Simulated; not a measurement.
Write a Python script for the Python package of the program (0.2.0) that makes a rigid scan of one bond length of H₃ISSi, SMILES S[SiH2]I. Use (for the species named): PBE, def2-SVP basis, multiplicity 1, D4 dispersion.

```xyz
6

S    -0.9853   -1.4356   -0.1059
Si    0.4579    0.0827    0.2886
I    -0.6220    2.2928    0.2126
H    -1.3673   -0.8586   -1.2860
H     1.5056    0.0002   -0.7812
H     1.0531   -0.1455    1.6258
```

`scan_h3issi.py`:
```python
"""Stretching a bond of H3ISSi, the rest held rigid."""

import dft as az
import numpy as np

molecule = (
    az.Crystal.molecule()
    .atom("S", [-0.9853, -1.4356, -0.1059])
    .atom("Si", [0.4579, 0.0827, 0.2886])
    .atom("I", [-0.622, 2.2928, 0.2126])
    .atom("H", [-1.3673, -0.8586, -1.286])
    .atom("H", [1.5056, 0.0002, -0.7812])
    .atom("H", [1.0531, -0.1455, 1.6258])
)

symbols = [site.symbol for site in molecule.cartesian_sites]
start = np.array([site.position_ang for site in molecule.cartesian_sites])
axis = (start[5] - start[1]) / np.linalg.norm(start[5] - start[1])
moving = [5]
lengths, energies = [1.304, 1.363, 1.422, 1.481, 1.541, 1.6, 1.659, 1.748], []
for length in lengths:
    xyz = start.copy()
    xyz[moving] += (length - np.linalg.norm(start[5] - start[1])) * axis
    point = az.Crystal.molecule()
    for symbol, place in zip(symbols, xyz):
        point = point.atom(symbol, place.tolist())
    setup = (
        point.calculation()
        .basis(gaussian="def2-SVP")  # the orbital basis, by name
        .functional("pbe", dispersion="d4")
    )
    data = setup.run().report
    energies.append(data["free_energy_ev"])
    print(f"r = {length:6.3f} A  E = {energies[-1]:.5f} eV  <S^2> = {abs(data['mean_field']['state']['spin_squared']):.3f}")

# quartic fit about the minimum
fit = np.polynomial.Polynomial.fit(lengths, np.array(energies) - min(energies), 4).convert()
roots = [r.real for r in fit.deriv().roots() if abs(r.imag) < 1e-9 and fit.deriv(2)(r.real) > 0]
r_e = min(roots, key=lambda r: abs(r - lengths[int(np.argmin(energies))]))
print(f"minimum of the fit at {r_e:.4f} A, force constant {fit.deriv(2)(r_e):.2f} eV/A^2")
```

`python scan_h3issi.py` gives:
```text
r =  1.304 A  E = -26848.89486 eV  <S^2> = 0.000
r =  1.363 A  E = -26849.13951 eV  <S^2> = 0.000
r =  1.422 A  E = -26849.27664 eV  <S^2> = 0.000
r =  1.481 A  E = -26849.32962 eV  <S^2> = 0.000
r =  1.541 A  E = -26849.31674 eV  <S^2> = 0.000
r =  1.600 A  E = -26849.25402 eV  <S^2> = 0.000
r =  1.659 A  E = -26849.15439 eV  <S^2> = 0.000
r =  1.748 A  E = -26848.95826 eV  <S^2> = 0.000
minimum of the fit at 1.4972 A, force constant 17.42 eV/A^2
```

Reading the output:
- Total energies depend on the basis set; only differences at equal settings carry meaning.
- The rest of the molecule is held rigid at a force-field or estimated start geometry, and the basis set is modest; single-reference methods fail as a bond breaks.
- def2 sets replace the cores of elements past krypton by effective core potentials.
- The orbitals are restricted, so S² is zero by construction.
- Finished in 13 s on 1 thread of Arm Neoverse V2, with other jobs on the host, peak memory 0.18 GiB.
